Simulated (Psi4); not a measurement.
**C2H3AlF2 (SMILES C=[CH][Al]([F])[F]): HF/STO-3G**

Aim: the energy change on altering one bond length of C2H3AlF2 at HF/STO-3G, from 2 runs. 

Program for the calculation: Psi4 1.11.

**1. The structure to begin with**

C2H3AlF2 has 8 atoms, charge 0, and is taken as a singlet. SMILES: `C=[CH][Al]([F])[F]`. Geometry: relaxed at PBE0-D4/def2-TZVP.

Bond lengths: C1–C2 1.335 Å, C2–Al3 1.916 Å, Al3–F4 1.642 Å, Al3–F5 1.643 Å, C1–H6 1.087 Å, C1–H7 1.088 Å, C2–H8 1.089 Å. Angles: C1–C2–Al3 120.5°, C2–Al3–F4 122.8°, C2–Al3–F5 119.7°, F4–Al3–F5 117.5°, C1–C2–H8 117.7°, Al3–C2–H8 121.8°, C2–C1–H6 122.1°, C2–C1–H7 122.3°, H6–C1–H7 115.6°.

**2. Energy and gradient at HF/STO-3G**

Contents of c2h3alf2.dat:

```
memory 2200 MB

molecule {
  C      0.84149504     0.00245664     2.50161944
  C     -0.43123550    -1.07601006     0.60962565
  Al    -0.53025715     0.47507715    -2.66054541
  F     -2.06074634    -0.75948093    -5.06030862
  F      0.96300443     3.15546468    -3.13751228
  H      1.85438825     1.77388591     2.26464779
  H      0.93465854    -0.82921182     4.37962927
  H     -1.39726350    -2.85008494     0.99796437
  units bohr
  symmetry c1
  no_reorient
  no_com
}

set globals {
  puream        true
  e_convergence 1e-09
  d_convergence 1e-08
  scf_type      pk
}

e, wfn = gradient("scf/STO-3G", return_wfn=True)
oeprop(wfn, "WIBERG_LOWDIN_INDICES", "DIPOLE", "MULLIKEN_CHARGES", title="SCF")
```

Launch:

```sh
$ psi4 -i c2h3alf2.dat -o c2h3alf2.out -n 1
```

c2h3alf2.out, shortened:

```text
[...]
  Running in c1 symmetry.
[...]
  Nuclear repulsion =  202.225490676850569
[...]
  Multiplicity = 1
[...]
  Nalpha       = 23
  Nbeta        = 23
[...]
    Number of basis functions: 32
[...]
   @RHF iter   1:  -511.58828478258124   -3.28208e+00   1.02843e-02 ADIIS/DIIS
[...]
   @RHF iter  11:  -511.69912043726282   -6.25278e-13   4.19619e-09 DIIS
[...]
    Orbital Energies [Eh]
    ---------------------
    Doubly Occupied:
       1A    -57.827962     2A    -25.767757     3A    -25.766456
       4A    -11.002101     5A    -10.946931     6A     -4.760685
       7A     -2.990493     8A     -2.989889     9A     -2.988772
      10A     -1.386779    11A     -1.374287    12A     -0.957211
      13A     -0.712206    14A     -0.576363    15A     -0.508261
      16A     -0.480527    17A     -0.425290    18A     -0.420894
      19A     -0.420414    20A     -0.382645    21A     -0.378020
      22A     -0.334883    23A     -0.311012
[...]
  @RHF Final Energy:  -511.69912043726282
   => Energetics <=
    Nuclear Repulsion Energy =            202.2254906768505691
    One-Electron Energy =               -1120.4295454927978426
    Two-Electron Energy =                 406.5049343786844815
    Total Energy =                       -511.6991204372628204
[...]
  -Total Gradient:
     Atom            X                  Y                   Z
    ------   -----------------  -----------------  -----------------
       1        0.019997728016     0.020197163167     0.023426178928
       2       -0.017230835663    -0.025660814586    -0.004454370330
       3        0.000133325034    -0.003493824302     0.007063015616
       4       -0.014712283571    -0.012463899169    -0.021927319477
       5        0.014941640710     0.025974980781    -0.003152510879
       6        0.000914939772     0.002759543751    -0.002392928201
       7       -0.001826467954    -0.004080421468     0.002145493223
       8       -0.002218046343    -0.003232728175    -0.000707558880
[...]
 Multipole Moments:
 ------------------------------------------------------------------------------------
     Multipole            Electronic (a.u.)      Nuclear  (a.u.)        Total (a.u.)
 ------------------------------------------------------------------------------------
 L = 1.  Multiply by 2.5417464519 to convert [e a0] to [Debye]
 Dipole X            :         12.8790543          -12.9196796           -0.0406254
 Dipole Y            :        -19.5654378           19.3931253           -0.1723125
 Dipole Z            :         82.2605392          -82.0577665            0.2027727
 Magnitude           :                                                    0.2691817
[...]
  Mulliken Charges: (a.u.)
   Center  Symbol    Alpha    Beta     Spin     Total
       1     C     3.07037  3.07037  0.00000 -0.14074
       2     C     3.15804  3.15804  0.00000 -0.31607
       3    AL     5.95167  5.95167  0.00000  1.09666
       4     F     4.69129  4.69129  0.00000 -0.38258
       5     F     4.69128  4.69128  0.00000 -0.38256
       6     H     0.47817  0.47817  0.00000  0.04366
       7     H     0.47611  0.47611  0.00000  0.04779
       8     H     0.48308  0.48308  0.00000  0.03384
   Total alpha = 23.00000, Total beta = 23.00000, Total charge =  0.00000
[...]
```

It took 2.3 s on 1 thread of AMD EPYC 7R43 (Zen 3), shared host; peak memory 0.18 GiB.

**3. The distorted shape: a single-point energy at HF/STO-3G**

Contents of c2h3alf2.xyz:

```xyz
8
C2H3AlF2
C      0.177309    -0.467385     1.386498
C     -0.496191    -1.038085     0.385298
Al    -0.548591    -0.217285    -1.345202
F     -1.358491    -0.870585    -2.615102
F      0.241609     1.201115    -1.597602
H      0.981300     0.938700     1.198400
H      0.226609    -0.907485     2.380298
H     -1.007391    -1.976885     0.590798
```

Contents of c2h3alf2_ase.py:

```python
import numpy as np
from ase.calculators.psi4 import Psi4
from ase.io import read

atoms = read('c2h3alf2.xyz')
calc = Psi4(atoms=atoms, method='hf', basis='STO-3G', memory='2200MB', num_threads=1, charge=0, multiplicity=1, label='psi4-calc')
calc.psi4.set_options({'puream': True, 'e_convergence': 1e-09, 'd_convergence': 1e-08, 'scf_type': 'pk'})
atoms.calc = calc

print(f'energy: {atoms.get_potential_energy():.6f} eV')
```

Launch:

```sh
$ python c2h3alf2_ase.py
```

psi4-calc.dat, shortened:

```text
[...]
  Running in c1 symmetry.
[...]
  Nuclear repulsion =  200.738402300069311
[...]
  Multiplicity = 1
[...]
  Nalpha       = 23
  Nbeta        = 23
[...]
    Number of basis functions: 32
[...]
   @RHF iter   1:  -511.46176771768688   -3.38957e+00   1.04563e-02 ADIIS/DIIS
[...]
   @RHF iter  11:  -511.57655191804258   -2.78533e-12   6.50174e-09 DIIS
[...]
    Orbital Energies [Eh]
    ---------------------
    Doubly Occupied:
       1A    -57.829017     2A    -25.768118     3A    -25.766350
       4A    -11.017095     5A    -10.946839     6A     -4.761357
       7A     -2.991181     8A     -2.990615     9A     -2.989475
      10A     -1.386621    11A     -1.373945    12A     -0.946517
      13A     -0.681289    14A     -0.556746    15A     -0.500174
      16A     -0.442666    17A     -0.420657    18A     -0.420276
      19A     -0.383414    20A     -0.382450    21A     -0.376966
      22A     -0.318980    23A     -0.311192
[...]
  @RHF Final Energy:  -511.57655191804258
   => Energetics <=
    Nuclear Repulsion Energy =            200.7384023000693105
    One-Electron Energy =               -1117.5060297832330889
    Two-Electron Energy =                 405.1910755651211957
    Total Energy =                       -511.5765519180425827
[...]
 Multipole Moments:
 ------------------------------------------------------------------------------------
     Multipole            Electronic (a.u.)      Nuclear  (a.u.)        Total (a.u.)
 ------------------------------------------------------------------------------------
 L = 1.  Multiply by 2.5417464519 to convert [e a0] to [Debye]
 Dipole X            :         -1.8420549            1.7496279           -0.0924270
 Dipole Y            :          1.6677343           -1.9346653           -0.2669310
 Dipole Z            :         -8.9061348            9.1287157            0.2225809
 Magnitude           :                                                    0.3596347
[...]
```

On the terminal:

```text
energy: -13920.707035 eV
```

Wall time 2.8 s (1 thread of AMD EPYC 7R43 (Zen 3), shared host); peak memory 0.19 GiB.

**4. What came out**

Level: HF/STO-3G.

| quantity | value |
| --- | --- |
| first shape: total energy | -511.69912 Eh |
| first shape: dipole moment | 0.68 D |
| first shape: HOMO energy | -8.46 eV |
| first shape: LUMO energy | 7.74 eV |
| first shape: HOMO–LUMO gap | 16.20 eV |
| first shape: largest force on an atom | 1.894 eV/Å |
| distorted shape: total energy | -511.57655 Eh |
| distorted shape: dipole moment | 0.91 D |
| distorted shape: HOMO energy | -8.47 eV |
| distorted shape: LUMO energy | 7.79 eV |
| distorted shape: HOMO–LUMO gap | 16.25 eV |
| energy change with the C1–H6 bond stretched from 1.087 to 1.631 Å | 3.335 eV |

With the C1–H6 bond stretched from 1.087 to 1.631 Å the energy rises by 3.34 eV (322 kJ/mol). The first shape isn't relaxed at this level, so the change isn't measured from a minimum. The minimal basis adds a large error of its own. The largest force (first shape) is 1.89 eV/Å: the shape isn't a stationary point for this species at this level. With no_com the log's rotational constants are taken about the origin, not the centre of mass, so they aren't the molecule's. Mulliken charges (first shape) run from -0.38 on F4 to +1.10 on Al3.
